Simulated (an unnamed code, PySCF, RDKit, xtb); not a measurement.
**Solving SnNH2Cl, step by step**

Task: start from the formula SnNH2Cl, draw up candidate structures, narrow them down in stages, and characterise the one that lies lowest at 298.15 K.

The funnel: GFN2-xTB relaxations, single points with a density functional, relaxations at B3LYP-D3(BJ)/def2-SVP, harmonic vibrations, and a last energy at a higher level. All values are calculated.

6 further runs of the same task are left out: 6 set aside as unsound or not needed.

### Step 1. Possible bonding patterns

A program enumerates the bonding patterns with one Lewis structure each (two rings at most, one unusual centre or charged pair), with their diastereomers. O–O, O–halogen and N–halogen bonds and N–N–N chains are not drawn. That gives 3 candidates.

| label | SMILES | spin |
| --- | --- | --- |
| c229 | [NH]=[SnH][Cl] | singlet |
| c366 | [NH2][Sn][Cl] | singlet |
| c903 | [NH2][Sn][Cl] | triplet |

Candidates are built by distance geometry, with a force field where one applies, in up to four conformers (letters a to d). 8 starts with atoms placed at random are added, to find patterns that the rules miss.

**Question.** With final energies at B3LYP-D3(BJ)/def2-SVP, which structure will this search put lowest in free energy, and by what margin?

| quantity | value |
| --- | --- |
| lowest structure found | [NH2][Sn][Cl], singlet, Cs |
| next finalist | [NH2][Sn][Cl], triplet, 53.8 kcal/mol higher in G |
| share at equilibrium, among the finalists | 100.0 % |
| harmonic wavenumbers, lowest and highest (B3LYP-D3(BJ)/def2-SVP) | 154 and 3645 cm⁻¹ |
| rotational constants, same geometry | 0.2754, 0.09773, 0.07214 cm⁻¹ |
| dipole moment (PBE0/def2-TZVPD) | 3.38 D |
| HOMO energy (PBE0/def2-TZVPD) | -7.62 eV |
| LUMO energy (PBE0/def2-TZVPD) | -2.27 eV |
| HOMO–LUMO gap (PBE0/def2-TZVPD) | 5.35 eV |
| lowest excitation (TD-CAM-B3LYP/def2-SVPD) | 4.42 eV (f = 0.051) |
| strongest of the states computed, same level | 6.18 eV (f = 0.266) |
| lowest triplet excitation, same level, Tamm-Dancoff | 3.28 eV |
| vertical ionisation energy | 9.53 eV |
| vertical electron affinity | 0.57 eV |
| vertical triplet less singlet | +3.26 eV |

The lowest structure found is `[NH2][Sn][Cl]`. Among the finalists first place is clear (53.8 kcal/mol); structures outside the list aren't covered. HF/STO-3G and r2SCAN-D4/def2-SVP already put its bonding pattern lowest among the structures in one piece. A large T1 diagnostic among the finalists warns that one reference determinant may not suffice. It concerns: the finalist [NH]=[SnH][Cl] (singlet). Spin-orbit coupling, which matters for elements this heavy, is left out. Lowest found is not proven lowest: the search is finite, and each finalist counts with one conformer.

Hardware: 43 of the runs behind this (inputs of 5 atoms; 1 unconverged or failed), on one thread of AMD EPYC (Zen 3). One program was a development build of the unnamed code.
